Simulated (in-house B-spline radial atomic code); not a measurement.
**Mc⁸⁺: binding energies from hole states**

Aim: binding energies of the shells of Mc⁸⁺, from runs with electrons taken out, set against the orbital energies of the parent.

The numbers are computed with in-house B-spline radial atomic code version 1 (Dirac-Hartree-Fock, average of configuration, Fermi nucleus, basis-set limit), except any that are marked as measured or tabulated.

## 1. What is computed

```
element       : moscovium (Z = 115)
charge        : +8
electrons     : 107
configuration : [Rn] 5f14 6d5 7s2
Hamiltonian   : Dirac-Coulomb
nucleus       : Fermi, rms radius 6.104 fm
```

Outer shells as boxes (Hund's rule):

[Rn] 5f14 6d5 7s2
```
[Rn] core
5f [↑↓][↑↓][↑↓][↑↓][↑↓][↑↓][↑↓]
6d [↑ ][↑ ][↑ ][↑ ][↑ ]
7s [↑↓]
```

The boxes draw the filling by Hund's rule, which heavy ions in jj coupling don't follow; these runs average over all states of the configuration.

The configuration is taken from the isoelectronic series, and need not be the lowest at this charge.

Settings of the run:

```ini
Z = 115
electrons = 107.0
configuration = [Rn] 5f14 6d5 7s2
hamiltonian = dirac
method = hf
spin_polarised = False
nucleus = fermi
rms_radius = 6.103572572549927
mass_number = 290
atomic_mass = 290.196235
speed_of_light = 137.035999084
```

The reference is known from an earlier run: -50931.418814 hartree in all. Up to eight levels, counted from the top:

```tsv
orbital	occupation	energy (eV)	<r> (bohr)
6s1/2	2	-308.35	0.8612
6p1/2	2	-259.19	0.9066
5f5/2	6	-245.19	0.6448
5f7/2	8	-236.98	0.6591
6p3/2	4	-195.20	1.099
6d3/2	2	-134.83	1.270
6d5/2	3	-128.80	1.329
7s1/2	2	-113.18	1.722
```

## 2. The 3d3/2 hole

In configurations, a minus sign after the shell means j = l − 1/2 and a plus sign j = l + 1/2; the count of electrons follows.

Settings: those of step 1 with these lines changed.

```diff
@@ -1,4 +1,4 @@
 Z = 115
-electrons = 107.0
-configuration = [Rn] 5f14 6d5 7s2
+electrons = 106.0
+configuration = 1s2 2s2 2p6 3s2 3p6 3d-3 3d+6 4s2 4p6 4d10 4f14 5s2 5p6 5d10 5f14 6s2 6p6 6d5 7s2
 hamiltonian = dirac
```

Results of the run (chosen fields of its result record, rounded):

```text
{
  "status": "converged",
  "iterations": 9,
  "energy [hartree]": {"total": -50662.9516741, "kinetic": 74715.7786493, "nuclear": -141881.056349, "coulomb": 17194.6451669, "exact_exchange": -692.319140723},
  "breit [hartree]": {"gaunt": 97.81637, "retardation": -9.77456, "frequency_dependence": -2.868644},
  "qed [hartree]": {"uehling": -38.04793, "wichmann_kroll": 2.434438},
  "recoil [hartree]": 0.04481243,
  "orbitals [hartree, bohr; first row names the columns]": [
    ["name", "occ", "eps", "<r>"],
    ["1s1/2", 2.0, -7619.6027, 0.0093174],
    ["2s1/2", 2.0, -1587.2997, 0.03815],
    ["2p1/2", 2.0, -1548.4141, 0.029321],
    ["2p3/2", 4.0, -1083.3626, 0.043237],
    ["3s1/2", 2.0, -438.73655, 0.10142],
    ["3p1/2", 2.0, -419.19409, 0.093453],
    ["3p3/2", 4.0, -305.33005, 0.11802],
    ["3d3/2", 3.0, -275.54751, 0.10093],
    ["3d5/2", 6.0, -256.83055, 0.10701],
    ["4s1/2", 2.0, -133.7945, 0.2172],
    ["4p1/2", 2.0, -124.21005, 0.21232],
    ["4p3/2", 4.0, -90.803583, 0.25583],
    ["4d3/2", 4.0, -75.812723, 0.24636],
    ["4d5/2", 6.0, -70.623653, 0.25799],
    ["4f5/2", 6.0, -50.997862, 0.23649],
    ["4f7/2", 8.0, -49.541111, 0.24141],
    ["5s1/2", 2.0, -40.561759, 0.42876],
    ["5p1/2", 2.0, -36.095998, 0.43429],
    ["5p3/2", 4.0, -26.338765, 0.51657],
    ["5d3/2", 4.0, -19.708439, 0.54171],
    ["5d5/2", 6.0, -18.330265, 0.56511],
    ["5f5/2", 6.0, -10.218301, 0.62826],
    ["5f7/2", 8.0, -9.9186986, 0.64103],
    ["6s1/2", 2.0, -12.316738, 0.8482],
    ["6p1/2", 2.0, -10.477577, 0.89043],
    ["6p3/2", 4.0, -8.0168895, 1.0736],
    ["6d3/2", 2.0, -5.7192202, 1.2267],
    ["6d5/2", 3.0, -5.4780455, 1.2812],
    ["7s1/2", 2.0, -4.7642114, 1.6635]
  ],
  "sum_r [bohr^k]": {"-1": 1234.93, "1": 45.54247, "2": 37.904},
  "energy_minus_base [hartree]": 268.46714
}
```

Wall time 1.3 s (1 thread, shared host).

energy_minus_base is the energy less that of the reference run.

## 3. The 3d5/2 hole

Settings of the run:

```ini
Z = 115
electrons = 106.0
configuration = 1s2 2s2 2p6 3s2 3p6 3d-4 3d+5 4s2 4p6 4d10 4f14 5s2 5p6 5d10 5f14 6s2 6p6 6d5 7s2
hamiltonian = dirac
method = hf
spin_polarised = False
nucleus = fermi
rms_radius = 6.103572572549927
mass_number = 290
atomic_mass = 290.196235
speed_of_light = 137.035999084
```

Results of the run:

```text
{
  "status": "converged",
  "iterations": 9,
  "energy [hartree]": {"total": -50681.5037279, "kinetic": 74772.9917372, "nuclear": -141966.804655, "coulomb": 17205.1939468, "exact_exchange": -692.884757219},
  "breit [hartree]": {"gaunt": 98.0774, "retardation": -9.780017, "frequency_dependence": -2.855463},
  "qed [hartree]": {"uehling": -38.04527, "wichmann_kroll": 2.434282},
  "recoil [hartree]": 0.04475291,
  "orbitals [hartree, bohr; first row names the columns]": [
    ["name", "occ", "eps", "<r>"],
    ["1s1/2", 2.0, -7618.8392, 0.0093174],
    ["2s1/2", 2.0, -1586.6854, 0.038153],
    ["2p1/2", 2.0, -1547.9798, 0.029331],
    ["2p3/2", 4.0, -1082.5773, 0.043237],
    ["3s1/2", 2.0, -438.53349, 0.10145],
    ["3p1/2", 2.0, -419.6147, 0.093467],
    ["3p3/2", 4.0, -304.93336, 0.11809],
    ["3d3/2", 4.0, -275.45537, 0.1005],
    ["3d5/2", 5.0, -256.56662, 0.10756],
    ["4s1/2", 2.0, -133.75976, 0.21725],
    ["4p1/2", 2.0, -124.22637, 0.21233],
    ["4p3/2", 4.0, -90.760144, 0.25591],
    ["4d3/2", 4.0, -75.889198, 0.24663],
    ["4d5/2", 6.0, -70.533993, 0.25778],
    ["4f5/2", 6.0, -51.122209, 0.23617],
    ["4f7/2", 8.0, -49.443949, 0.24176],
    ["5s1/2", 2.0, -40.555538, 0.42882],
    ["5p1/2", 2.0, -36.101228, 0.43429],
    ["5p3/2", 4.0, -26.32932, 0.5167],
    ["5d3/2", 4.0, -19.726754, 0.54151],
    ["5d5/2", 6.0, -18.311658, 0.56544],
    ["5f5/2", 6.0, -10.24286, 0.6274],
    ["5f7/2", 8.0, -9.9027191, 0.64177],
    ["6s1/2", 2.0, -12.315826, 0.84828],
    ["6p1/2", 2.0, -10.478651, 0.8904],
    ["6p3/2", 4.0, -8.0151602, 1.0738],
    ["6d3/2", 2.0, -5.7225014, 1.2261],
    ["6d5/2", 3.0, -5.4748213, 1.2819],
    ["7s1/2", 2.0, -4.7640438, 1.6636]
  ],
  "sum_r [bohr^k]": {"-1": 1235.676, "1": 45.54352, "2": 37.91313},
  "energy_minus_base [hartree]": 249.915086
}
```

It took 1.3 s on 1 thread, shared host.

## 4. The 4s hole

Settings of the run:

```ini
Z = 115
electrons = 106.0
configuration = 1s2 2s2 2p6 3s2 3p6 3d10 4s1 4p6 4d10 4f14 5s2 5p6 5d10 5f14 6s2 6p6 6d5 7s2
hamiltonian = dirac
method = hf
spin_polarised = False
nucleus = fermi
rms_radius = 6.103572572549927
mass_number = 290
atomic_mass = 290.196235
speed_of_light = 137.035999084
```

Results of the run:

```text
{
  "status": "converged",
  "iterations": 9,
  "energy [hartree]": {"total": -50801.3972168, "kinetic": 74738.00391, "nuclear": -142135.908505, "coulomb": 17292.9940404, "exact_exchange": -696.486662468},
  "breit [hartree]": {"gaunt": 98.34692, "retardation": -9.83085, "frequency_dependence": -2.873442},
  "qed [hartree]": {"uehling": -37.83367, "wichmann_kroll": 2.422106},
  "recoil [hartree]": 0.04421186,
  "orbitals [hartree, bohr; first row names the columns]": [
    ["name", "occ", "eps", "<r>"],
    ["1s1/2", 2.0, -7615.9254, 0.0093172],
    ["2s1/2", 2.0, -1583.2026, 0.038161],
    ["2p1/2", 2.0, -1544.5839, 0.02933],
    ["2p3/2", 4.0, -1079.3357, 0.043255],
    ["3s1/2", 2.0, -436.27968, 0.10169],
    ["3p1/2", 2.0, -417.15531, 0.09365],
    ["3p3/2", 4.0, -303.3088, 0.11833],
    ["3d3/2", 4.0, -273.04079, 0.10083],
    ["3d5/2", 6.0, -254.37919, 0.10744],
    ["4s1/2", 1.0, -133.34493, 0.21848],
    ["4p1/2", 2.0, -123.29623, 0.21307],
    ["4p3/2", 4.0, -90.153651, 0.25694],
    ["4d3/2", 4.0, -75.369127, 0.24779],
    ["4d5/2", 6.0, -70.132004, 0.25926],
    ["4f5/2", 6.0, -50.684632, 0.23781],
    ["4f7/2", 8.0, -49.139384, 0.24308],
    ["5s1/2", 2.0, -40.422982, 0.4294],
    ["5p1/2", 2.0, -36.013101, 0.43525],
    ["5p3/2", 4.0, -26.265593, 0.51775],
    ["5d3/2", 4.0, -19.667023, 0.54298],
    ["5d5/2", 6.0, -18.271242, 0.56673],
    ["5f5/2", 6.0, -10.211846, 0.62953],
    ["5f7/2", 8.0, -9.8931115, 0.64312],
    ["6s1/2", 2.0, -12.294221, 0.84958],
    ["6p1/2", 2.0, -10.466925, 0.89157],
    ["6p3/2", 4.0, -8.0045631, 1.0753],
    ["6d3/2", 2.0, -5.7134763, 1.2283],
    ["6d5/2", 3.0, -5.4688039, 1.2837],
    ["7s1/2", 2.0, -4.7583307, 1.6656]
  ],
  "sum_r [bohr^k]": {"-1": 1237.139, "1": 45.54613, "2": 38.02154},
  "energy_minus_base [hartree]": 130.021597
}
```

Wall time 1.3 s (1 thread, shared host).

## 5. The 4p1/2 hole

Settings of the run:

```ini
Z = 115
electrons = 106.0
configuration = 1s2 2s2 2p6 3s2 3p6 3d10 4s2 4p-1 4p+4 4d10 4f14 5s2 5p6 5d10 5f14 6s2 6p6 6d5 7s2
hamiltonian = dirac
method = hf
spin_polarised = False
nucleus = fermi
rms_radius = 6.103572572549927
mass_number = 290
atomic_mass = 290.196235
speed_of_light = 137.035999084
```

Results of the run:

```text
{
  "status": "converged",
  "iterations": 9,
  "energy [hartree]": {"total": -50811.0448848, "kinetic": 74748.1575544, "nuclear": -142150.844142, "coulomb": 17288.5751429, "exact_exchange": -696.933439822},
  "breit [hartree]": {"gaunt": 98.13467, "retardation": -9.825454, "frequency_dependence": -2.890059},
  "qed [hartree]": {"uehling": -37.96238, "wichmann_kroll": 2.428098},
  "recoil [hartree]": 0.04479404,
  "orbitals [hartree, bohr; first row names the columns]": [
    ["name", "occ", "eps", "<r>"],
    ["1s1/2", 2.0, -7616.4691, 0.0093168],
    ["2s1/2", 2.0, -1583.5086, 0.038155],
    ["2p1/2", 2.0, -1544.6516, 0.029333],
    ["2p3/2", 4.0, -1079.5277, 0.043253],
    ["3s1/2", 2.0, -436.51288, 0.1016],
    ["3p1/2", 2.0, -417.07873, 0.093727],
    ["3p3/2", 4.0, -303.41907, 0.11834],
    ["3d3/2", 4.0, -273.08094, 0.10081],
    ["3d5/2", 6.0, -254.46941, 0.10743],
    ["4s1/2", 2.0, -132.92115, 0.2179],
    ["4p1/2", 1.0, -123.77533, 0.21369],
    ["4p3/2", 4.0, -90.377509, 0.25671],
    ["4d3/2", 4.0, -75.171954, 0.24797],
    ["4d5/2", 6.0, -70.221761, 0.25913],
    ["4f5/2", 6.0, -50.627602, 0.2378],
    ["4f7/2", 8.0, -49.189632, 0.24299],
    ["5s1/2", 2.0, -40.476627, 0.42959],
    ["5p1/2", 2.0, -35.955969, 0.43502],
    ["5p3/2", 4.0, -26.287128, 0.51758],
    ["5d3/2", 4.0, -19.649851, 0.54311],
    ["5d5/2", 6.0, -18.279584, 0.56659],
    ["5f5/2", 6.0, -10.208161, 0.62957],
    ["5f7/2", 8.0, -9.8951436, 0.64299],
    ["6s1/2", 2.0, -12.305029, 0.84917],
    ["6p1/2", 2.0, -10.454481, 0.89213],
    ["6p3/2", 4.0, -8.008405, 1.0749],
    ["6d3/2", 2.0, -5.7104277, 1.2287],
    ["6d5/2", 3.0, -5.4697763, 1.2834],
    ["7s1/2", 2.0, -4.7610082, 1.6648]
  ],
  "sum_r [bohr^k]": {"-1": 1237.274, "1": 45.54444, "2": 38.01101},
  "energy_minus_base [hartree]": 120.373929
}
```

Wall time 1.3 s (1 thread, shared host).

## 6. The 4p3/2 hole

Settings of the run:

```ini
Z = 115
electrons = 106.0
configuration = 1s2 2s2 2p6 3s2 3p6 3d10 4s2 4p-2 4p+3 4d10 4f14 5s2 5p6 5d10 5f14 6s2 6p6 6d5 7s2
hamiltonian = dirac
method = hf
spin_polarised = False
nucleus = fermi
rms_radius = 6.103572572549927
mass_number = 290
atomic_mass = 290.196235
speed_of_light = 137.035999084
```

Results of the run:

```text
{
  "status": "converged",
  "iterations": 9,
  "energy [hartree]": {"total": -50843.8674959, "kinetic": 74904.7734009, "nuclear": -142362.868181, "coulomb": 17312.7853078, "exact_exchange": -698.558023945},
  "breit [hartree]": {"gaunt": 98.45659, "retardation": -9.831615, "frequency_dependence": -2.82335},
  "qed [hartree]": {"uehling": -38.0309, "wichmann_kroll": 2.433241},
  "recoil [hartree]": 0.04433441,
  "orbitals [hartree, bohr; first row names the columns]": [
    ["name", "occ", "eps", "<r>"],
    ["1s1/2", 2.0, -7615.191, 0.0093172],
    ["2s1/2", 2.0, -1582.787, 0.038159],
    ["2p1/2", 2.0, -1544.0623, 0.029331],
    ["2p3/2", 4.0, -1078.8164, 0.04326],
    ["3s1/2", 2.0, -435.98371, 0.10164],
    ["3p1/2", 2.0, -416.75487, 0.093661],
    ["3p3/2", 4.0, -302.88612, 0.11849],
    ["3d3/2", 4.0, -272.63897, 0.10086],
    ["3d5/2", 6.0, -253.9687, 0.10747],
    ["4s1/2", 2.0, -132.74482, 0.21791],
    ["4p1/2", 2.0, -123.34125, 0.21316],
    ["4p3/2", 3.0, -90.250218, 0.25779],
    ["4d3/2", 4.0, -75.252761, 0.248],
    ["4d5/2", 6.0, -69.892956, 0.25951],
    ["4f5/2", 6.0, -50.509738, 0.23824],
    ["4f7/2", 8.0, -48.930788, 0.24351],
    ["5s1/2", 2.0, -40.432655, 0.43004],
    ["5p1/2", 2.0, -35.989256, 0.43559],
    ["5p3/2", 4.0, -26.243545, 0.51741],
    ["5d3/2", 4.0, -19.656842, 0.54336],
    ["5d5/2", 6.0, -18.257043, 0.56717],
    ["5f5/2", 6.0, -10.200487, 0.63025],
    ["5f7/2", 8.0, -9.8805758, 0.64392],
    ["6s1/2", 2.0, -12.299983, 0.84952],
    ["6p1/2", 2.0, -10.46428, 0.89185],
    ["6p3/2", 4.0, -8.0006054, 1.0757],
    ["6d3/2", 2.0, -5.7116949, 1.2287],
    ["6d5/2", 3.0, -5.4663618, 1.2843],
    ["7s1/2", 2.0, -4.7597692, 1.6652]
  ],
  "sum_r [bohr^k]": {"-1": 1239.119, "1": 45.53806, "2": 38.0395},
  "energy_minus_base [hartree]": 87.5513177
}
```

It took 1.3 s on 1 thread, shared host.

## 7. The 4d3/2 hole

Settings of the run:

```ini
Z = 115
electrons = 106.0
configuration = 1s2 2s2 2p6 3s2 3p6 3d10 4s2 4p6 4d-3 4d+6 4f14 5s2 5p6 5d10 5f14 6s2 6p6 6d5 7s2
hamiltonian = dirac
method = hf
spin_polarised = False
nucleus = fermi
rms_radius = 6.103572572549927
mass_number = 290
atomic_mass = 290.196235
speed_of_light = 137.035999084
```

Results of the run:

```text
{
  "status": "converged",
  "iterations": 9,
  "energy [hartree]": {"total": -50858.9201574, "kinetic": 74922.4366147, "nuclear": -142391.063723, "coulomb": 17308.9857127, "exact_exchange": -699.278761921},
  "breit [hartree]": {"gaunt": 98.54364, "retardation": -9.859101, "frequency_dependence": -2.866885},
  "qed [hartree]": {"uehling": -38.03122, "wichmann_kroll": 2.433384},
  "recoil [hartree]": 0.04441094,
  "orbitals [hartree, bohr; first row names the columns]": [
    ["name", "occ", "eps", "<r>"],
    ["1s1/2", 2.0, -7615.0332, 0.0093174],
    ["2s1/2", 2.0, -1582.8967, 0.03816],
    ["2p1/2", 2.0, -1544.0365, 0.029332],
    ["2p3/2", 4.0, -1078.9974, 0.043258],
    ["3s1/2", 2.0, -436.13582, 0.10162],
    ["3p1/2", 2.0, -416.83699, 0.09366],
    ["3p3/2", 4.0, -303.06283, 0.11837],
    ["3d3/2", 4.0, -272.66085, 0.10096],
    ["3d5/2", 6.0, -254.11542, 0.10746],
    ["4s1/2", 2.0, -132.97967, 0.21795],
    ["4p1/2", 2.0, -123.15887, 0.21311],
    ["4p3/2", 4.0, -90.274643, 0.25686],
    ["4d3/2", 3.0, -75.29472, 0.24891],
    ["4d5/2", 6.0, -70.106979, 0.25937],
    ["4f5/2", 6.0, -50.393688, 0.2381],
    ["4f7/2", 8.0, -49.031824, 0.24341],
    ["5s1/2", 2.0, -40.457833, 0.42984],
    ["5p1/2", 2.0, -35.971024, 0.43566],
    ["5p3/2", 4.0, -26.276471, 0.51785],
    ["5d3/2", 4.0, -19.626435, 0.54277],
    ["5d5/2", 6.0, -18.269707, 0.56694],
    ["5f5/2", 6.0, -10.195941, 0.63035],
    ["5f7/2", 8.0, -9.8851844, 0.64364],
    ["6s1/2", 2.0, -12.303852, 0.84934],
    ["6p1/2", 2.0, -10.461231, 0.89195],
    ["6p3/2", 4.0, -8.006685, 1.0751],
    ["6d3/2", 2.0, -5.7063725, 1.2296],
    ["6d5/2", 3.0, -5.4681152, 1.2839],
    ["7s1/2", 2.0, -4.7605595, 1.665]
  ],
  "sum_r [bohr^k]": {"-1": 1239.364, "1": 45.53798, "2": 38.03051},
  "energy_minus_base [hartree]": 72.4986563
}
```

Run time: 1.4 s. Hardware: 1 thread, shared host.

Radial density 4πr²n(r) and radial functions P(r) = rR(r):

```tsv
r (bohr)	4πr²n	4d5/2	6d5/2
0.00128	109.8	0.0002	0.0000
0.00199	153.4	0.0007	0.0002
0.00310	195.0	0.0023	0.0005
0.00484	216.6	0.0078	0.0018
0.00754	203.9	0.0252	0.0059
0.0117	178.9	0.0767	0.0179
0.0183	196.7	0.2176	0.0506
0.0285	234.0	0.5332	0.1230
0.0444	201.1	1.0475	0.2372
0.0692	220.4	1.3898	0.2958
0.108	213.3	0.6257	0.0752
0.168	175.5	-1.3246	-0.3472
0.262	142.7	-2.1968	-0.1839
0.407	79.85	-1.0416	0.5304
0.635	61.43	-0.1399	0.1398
0.989	24.30	-0.0042	-0.9324
1.54	7.526	0.0000	-0.8542
2.40	0.7001	0.0000	-0.2099
3.74	0.003978	0.0000	-0.0099
5.83	2.168e-07	0.0000	0.0000
```

Clear maxima of the radial density (full grid of the record): 0.0048, 0.029, 0.086, 0.21 bohr.

X-ray form factor of the spherical density:

```tsv
sinθ/λ (1/Å)	f (electrons)
0	106.000
0.1	103.305
0.2	96.338
0.3	87.486
0.4	78.719
0.6	64.205
0.8	53.548
1	45.742
1.4	35.586
1.8	28.927
2.5	20.334
4	12.343
6	7.896
```

## 8. The 4d5/2 hole

Settings of the run:

```ini
Z = 115
electrons = 106.0
configuration = 1s2 2s2 2p6 3s2 3p6 3d10 4s2 4p6 4d-4 4d+5 4f14 5s2 5p6 5d10 5f14 6s2 6p6 6d5 7s2
hamiltonian = dirac
method = hf
spin_polarised = False
nucleus = fermi
rms_radius = 6.103572572549927
mass_number = 290
atomic_mass = 290.196235
speed_of_light = 137.035999084
```

Results of the run:

```text
{
  "status": "converged",
  "iterations": 9,
  "energy [hartree]": {"total": -50864.0682923, "kinetic": 74938.4210237, "nuclear": -142417.640313, "coulomb": 17314.7503766, "exact_exchange": -699.599379224},
  "breit [hartree]": {"gaunt": 98.61093, "retardation": -9.859865, "frequency_dependence": -2.862927},
  "qed [hartree]": {"uehling": -38.03041, "wichmann_kroll": 2.433338},
  "recoil [hartree]": 0.04439872,
  "orbitals [hartree, bohr; first row names the columns]": [
    ["name", "occ", "eps", "<r>"],
    ["1s1/2", 2.0, -7614.7968, 0.0093174],
    ["2s1/2", 2.0, -1582.7051, 0.03816],
    ["2p1/2", 2.0, -1543.8941, 0.029334],
    ["2p3/2", 4.0, -1078.7639, 0.043259],
    ["3s1/2", 2.0, -436.02105, 0.10163],
    ["3p1/2", 2.0, -416.75552, 0.093661],
    ["3p3/2", 4.0, -302.94298, 0.11837],
    ["3d3/2", 4.0, -272.66022, 0.10086],
    ["3d5/2", 6.0, -253.93821, 0.10757],
    ["4s1/2", 2.0, -132.92543, 0.21798],
    ["4p1/2", 2.0, -123.38874, 0.21319],
    ["4p3/2", 4.0, -90.097491, 0.25696],
    ["4d3/2", 4.0, -75.289402, 0.248],
    ["4d5/2", 5.0, -70.038124, 0.26052],
    ["4f5/2", 6.0, -50.511237, 0.23825],
    ["4f7/2", 8.0, -48.863011, 0.24348],
    ["5s1/2", 2.0, -40.44645, 0.42994],
    ["5p1/2", 2.0, -35.992948, 0.43555],
    ["5p3/2", 4.0, -26.262128, 0.51804],
    ["5d3/2", 4.0, -19.658366, 0.54335],
    ["5d5/2", 6.0, -18.244226, 0.56637],
    ["5f5/2", 6.0, -10.200394, 0.63026],
    ["5f7/2", 8.0, -9.8773917, 0.64408],
    ["6s1/2", 2.0, -12.30281, 0.84942],
    ["6p1/2", 2.0, -10.465082, 0.89181],
    ["6p3/2", 4.0, -8.0043118, 1.0754],
    ["6d3/2", 2.0, -5.7118232, 1.2287],
    ["6d5/2", 3.0, -5.4637907, 1.2848],
    ["7s1/2", 2.0, -4.76033, 1.6651]
  ],
  "sum_r [bohr^k]": {"-1": 1239.596, "1": 45.53667, "2": 38.03867},
  "energy_minus_base [hartree]": 67.3505213
}
```

Wall time 1.3 s (1 thread, shared host).

## 9. What the holes cost

| hole | ΔSCF (eV) | −ε of the parent (eV) | −ε less ΔSCF (eV) |
| --- | --- | --- | --- |
| 3d3/2 | 7305.36 | 7348.91 | 43.55 |
| 3d5/2 | 6800.54 | 6842.03 | 41.49 |
| 4s | 3538.07 | 3559.51 | 21.44 |
| 4p1/2 | 3275.54 | 3297.59 | 22.04 |
| 4p3/2 | 2382.39 | 2400.53 | 18.14 |
| 4d3/2 | 1972.79 | 1991.75 | 18.96 |
| 4d5/2 | 1832.70 | 1850.70 | 18.00 |

What this shows: Relaxation of the remaining electrons brings each binding energy under −ε, by 43.5 eV for 3d3/2 and 18.00 eV for 4d5/2. The spin-orbit splitting of the 3d hole is 504.83 eV. Two partly filled shells share a symmetry and can mix in the average, which may lower the energy, in these hole states: 3d3/2; 3d5/2; 4d3/2; 4d5/2. Values are for the free ion, measured from the vacuum level.
